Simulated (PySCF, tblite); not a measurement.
# C₇H₁₃BSi: geometry, infrared bands and NMR shifts

What infrared bands and NMR shifts should C₇H₁₃BSi (`C=C[C@@H](BC)C1=C[SiH2]C1`) show?

Programs: tblite 0.8.0 and PySCF 2.14.0, with density-fitted response routines of our own. Each step states its level of theory. These are calculated values for one molecule in the gas phase, unless marked as measured. Atoms count from 0, in the outputs and in this text.

**1. Starting geometry**

22 atoms, charge 0, multiplicity 1; geometry from: force field or distance geometry start.

Bonds of the start (Å): C0–C1 1.32, C1–C2 1.49, C2–B3 1.57, B3–C4 1.59, C2–C5 1.48, C5–C6 1.34, C6–Si7 1.83, Si7–C8 1.80, C8–C5 1.51, C0–H9 1.09, C0–H10 1.11, C1–H11 1.09, C2–H12 1.13, B3–H13 1.18, C4–H14 1.11, C4–H15 1.12, C4–H16 1.09, C6–H17 1.08, Si7–H18 1.46, Si7–H19 1.47, C8–H20 1.11, C8–H21 1.11.

**2. Geometry optimisation with GFN2-xTB**

Job settings and geometry (Å):

```
{"job": {"kind": "relax", "xc": "GFN2-xTB", "basis": "xTB"}, "charge": 0, "multiplicity": 1}
C     -2.246400    -1.783300    -0.316200
C     -1.096900    -1.335000    -0.795900
C     -0.639200     0.025600    -0.399800
B     -1.258100     0.536200     0.949000
C     -1.684500     2.061500     1.109700
C      0.833500    -0.023800    -0.234800
C      1.695400     0.213000     0.769900
Si     3.266700    -0.148300    -0.103900
C      1.888600    -0.392200    -1.242900
H     -2.621700    -2.775600    -0.565500
H     -2.889300    -1.165400     0.339900
H     -0.489500    -1.970600    -1.431900
H     -0.923700     0.736300    -1.228200
H     -1.723000    -0.223900     1.729400
H     -1.101400     2.594500     1.895600
H     -1.428600     2.571900     0.150900
H     -2.763400     2.181000     1.250500
H      1.500400     0.512800     1.792000
H      4.126500     1.023400    -0.284800
H      3.943900    -1.390200     0.286700
H      1.726300    -1.458000    -1.512600
H      1.874100     0.229300    -2.158000
```

Run with:

```bash
OMP_NUM_THREADS=1 python probes_run.py task.json out
```

This one command runs all jobs of the session in turn.

Log:

```text
step      E/eV     max force
  0    -664.95258    4.616
  1    -665.34049    1.165
  2    -665.43999    0.780
  3    -665.56102    0.722
  4    -665.59990    0.622
  5    -665.63779    0.444
  6    -665.66410    0.405
  7    -665.68793    0.406
  8    -665.70684    0.322
  9    -665.72079    0.364
 10    -665.73214    0.306
 11    -665.74300    0.227
 12    -665.75120    0.195
 13    -665.75610    0.143
 14    -665.75952    0.148
 15    -665.76272    0.132
 16    -665.76562    0.143
 17    -665.76802    0.109
 18    -665.76996    0.091
 19    -665.77157    0.102
 20    -665.77295    0.090
 21    -665.77407    0.067
 22    -665.77492    0.057
 23    -665.77558    0.050
 24    -665.77611    0.055
 25    -665.77656    0.057
 26    -665.77691    0.045
 27    -665.77717    0.032
 28    -665.77739    0.035
 29    -665.77759    0.033
 30    -665.77780    0.036
 31    -665.77797    0.029
 32    -665.77811    0.027
 33    -665.77823    0.024
 34    -665.77836    0.027
 35    -665.77848    0.027
 36    -665.77857    0.023
 37    -665.77864    0.024
 38    -665.77872    0.021
 39    -665.77881    0.021
 40    -665.77888    0.016
 41    -665.77893    0.015
 42    -665.77898    0.017
 43    -665.77903    0.020
 44    -665.77908    0.018
 45    -665.77913    0.018
 46    -665.77919    0.020
 47    -665.77926    0.021
 48    -665.77935    0.026
 49    -665.77946    0.028
 50    -665.77959    0.027
 51    -665.77974    0.029
 52    -665.77993    0.036
 53    -665.78016    0.037
 54    -665.78040    0.040
 55    -665.78061    0.039
 56    -665.78083    0.036
 57    -665.78107    0.034
 58    -665.78135    0.044
 59    -665.78167    0.047
 60    -665.78197    0.035
 61    -665.78226    0.031
 62    -665.78257    0.040
 63    -665.78292    0.044
 64    -665.78325    0.036
 65    -665.78353    0.043
 66    -665.78380    0.045
 67    -665.78411    0.042
 68    -665.78450    0.063
 69    -665.78498    0.051
 70    -665.78565    0.049
 71    -665.78598    0.044
 72    -665.78663    0.056
 73    -665.78719    0.069
 74    -665.78750    0.074
 75    -665.78803    0.051
 76    -665.78846    0.042
 77    -665.78895    0.043
 78    -665.78947    0.052
 79    -665.78988    0.059
 80    -665.79026    0.048
 81    -665.79060    0.050
 82    -665.79095    0.053
 83    -665.79123    0.073
 84    -665.79168    0.053
 85    -665.79221    0.041
 86    -665.79297    0.069
 87    -665.79372    0.077
 88    -665.79470    0.064
 89    -665.79542    0.062
 90    -665.79606    0.050
 91    -665.79668    0.065
 92    -665.79720    0.105
 93    -665.79809    0.093
 94    -665.79896    0.066
 95    -665.80019    0.063
 96    -665.80093    0.063
 97    -665.80196    0.052
 98    -665.80262    0.114
 99    -665.80314    0.082
100    -665.80389    0.086
101    -665.80512    0.114
102    -665.80629    0.091
103    -665.80748    0.106
104    -665.80907    0.078
105    -665.81088    0.166
106    -665.81210    0.212
107    -665.80676    0.426
108    -665.81431    0.221
109    -665.81538    0.128
110    -665.81693    0.160
111    -665.81720    0.280
112    -665.82021    0.092
113    -665.82169    0.084
114    -665.82731    0.194
115    -665.82974    0.100
116    -665.83321    0.120
117    -665.83649    0.097
118    -665.83794    0.211
119    -665.83970    0.121
120    -665.84156    0.144
121    -665.84376    0.136
122    -665.84770    0.174
123    -665.85050    0.212
124    -665.85335    0.178
125    -665.85549    0.125
126    -665.85751    0.104
127    -665.85865    0.217
128    -665.86007    0.206
129    -665.86166    0.080
130    -665.86245    0.057
131    -665.86519    0.109
132    -665.86634    0.168
133    -665.86779    0.087
134    -665.86911    0.088
135    -665.87035    0.086
136    -665.87154    0.125
137    -665.87277    0.095
138    -665.87415    0.075
139    -665.87594    0.064
140    -665.87705    0.076
141    -665.87916    0.074
142    -665.88076    0.091
143    -665.88193    0.096
144    -665.88280    0.087
145    -665.88332    0.129
146    -665.88412    0.058
147    -665.88490    0.050
148    -665.88567    0.054
149    -665.88653    0.071
150    -665.88740    0.063
151    -665.88838    0.046
152    -665.88896    0.065
153    -665.88932    0.046
154    -665.88976    0.085
155    -665.89025    0.068
156    -665.89090    0.040
157    -665.89123    0.043
158    -665.89204    0.060
159    -665.89268    0.061
160    -665.89340    0.052
161    -665.89405    0.049
162    -665.89480    0.068
163    -665.89551    0.065
164    -665.89614    0.050
165    -665.89672    0.055
166    -665.89738    0.065
167    -665.89815    0.065
168    -665.89887    0.055
169    -665.89936    0.042
170    -665.89967    0.037
171    -665.89991    0.038
172    -665.90019    0.041
173    -665.90049    0.037
174    -665.90076    0.034
175    -665.90097    0.028
176    -665.90113    0.029
177    -665.90128    0.029
178    -665.90148    0.030
179    -665.90171    0.036
180    -665.90189    0.036
181    -665.90199    0.025
182    -665.90208    0.023
183    -665.90220    0.031
184    -665.90236    0.054
185    -665.90258    0.064
186    -665.90280    0.055
187    -665.90302    0.057
188    -665.90329    0.048
189    -665.90370    0.061
190    -665.90433    0.107
191    -665.90519    0.136
192    -665.90612    0.132
193    -665.90708    0.120
194    -665.90796    0.142
195    -665.90917    0.083
196    -665.91036    0.062
197    -665.91128    0.062
198    -665.91233    0.089
199    -665.91317    0.091
200    -665.91363    0.097
201    -665.91477    0.096
202    -665.91572    0.073
203    -665.91682    0.061
204    -665.91786    0.064
205    -665.91879    0.057
206    -665.91971    0.108
207    -665.92090    0.126
208    -665.92167    0.115
209    -665.92304    0.069
210    -665.92411    0.101
211    -665.92536    0.105
212    -665.92686    0.098
213    -665.92874    0.093
214    -665.92758    0.279
215    -665.93098    0.121
216    -665.93188    0.076
217    -665.93315    0.064
218    -665.93419    0.107
219    -665.93499    0.073
220    -665.93580    0.068
221    -665.93683    0.061
222    -665.93759    0.063
223    -665.93829    0.094
224    -665.93873    0.052
225    -665.93913    0.063
226    -665.93944    0.037
227    -665.93965    0.027
228    -665.93990    0.027
229    -665.94002    0.028
230    -665.94019    0.030
231    -665.94035    0.038
232    -665.94061    0.040
233    -665.94090    0.044
234    -665.94119    0.040
235    -665.94150    0.043
236    -665.94188    0.037
237    -665.94243    0.069
238    -665.94310    0.049
239    -665.94387    0.056
240    -665.94475    0.058
241    -665.94572    0.065
242    -665.94706    0.090
243    -665.94879    0.102
244    -665.95007    0.147
245    -665.95129    0.093
246    -665.95244    0.070
247    -665.95341    0.041
248    -665.95390    0.055
249    -665.95427    0.046
250    -665.95451    0.035
251    -665.95484    0.035
252    -665.95516    0.033
253    -665.95541    0.038
254    -665.95560    0.028
255    -665.95577    0.025
256    -665.95596    0.031
257    -665.95616    0.044
258    -665.95637    0.047
259    -665.95657    0.034
260    -665.95678    0.034
261    -665.95701    0.031
262    -665.95723    0.026
263    -665.95740    0.024
264    -665.95751    0.020
265    -665.95760    0.024
266    -665.95771    0.025
267    -665.95784    0.026
268    -665.95797    0.027
269    -665.95809    0.025
270    -665.95821    0.024
271    -665.95834    0.026
272    -665.95848    0.027
273    -665.95866    0.029
274    -665.95887    0.037
275    -665.95912    0.036
276    -665.95935    0.044
277    -665.95956    0.039
278    -665.95971    0.025
279    -665.95984    0.020
280    -665.95995    0.017
281    -665.96002    0.017
282    -665.96007    0.015
283    -665.96010    0.012
284    -665.96013    0.012
285    -665.96014    0.009
```

It took 4.6 s on 1 thread of Arm Neoverse N1, shared host.

Relaxation path: (not every step is listed)

```
step  energy from step 0 (eV)  largest force (eV/Å)
   0                   0.0000                4.6164
   1                  -0.3879                1.1650
   2                  -0.4874                0.7795
   3                  -0.6084                0.7225
   4                  -0.6473                0.6225
   5                  -0.6852                0.4436
   6                  -0.7115                0.4055
   7                  -0.7354                0.4058
   8                  -0.7543                0.3220
  35                  -0.8259                0.0266
  62                  -0.8300                0.0399
  89                  -0.8428                0.0624
 116                  -0.8806                0.1198
 143                  -0.9293                0.0962
 170                  -0.9471                0.0370
 197                  -0.9587                0.0616
 224                  -0.9861                0.0521
 251                  -1.0023                0.0353
 278                  -1.0071                0.0249
 280                  -1.0074                0.0174
 281                  -1.0074                0.0175
 282                  -1.0075                0.0149
 283                  -1.0075                0.0123
 284                  -1.0076                0.0124
 285                  -1.0076                0.0086
```

Close pairs (by a distance rule), those that changed most:

```
  bond  before (Å)  after (Å)  change (Å)
Si7–C8       1.804      1.926      +0.122
C6–Si7       1.834      1.879      +0.045
C2–H12       1.128      1.093      -0.035
C0–H10       1.107      1.078      -0.029
C4–H15       1.116      1.088      -0.028
C4–H14       1.114      1.090      -0.024
C8–H20       1.111      1.089      -0.022
 B3–C4       1.592      1.572      -0.020
```

The next job starts from the end point, and lists it.

(Part 1 of 2 ends here.)
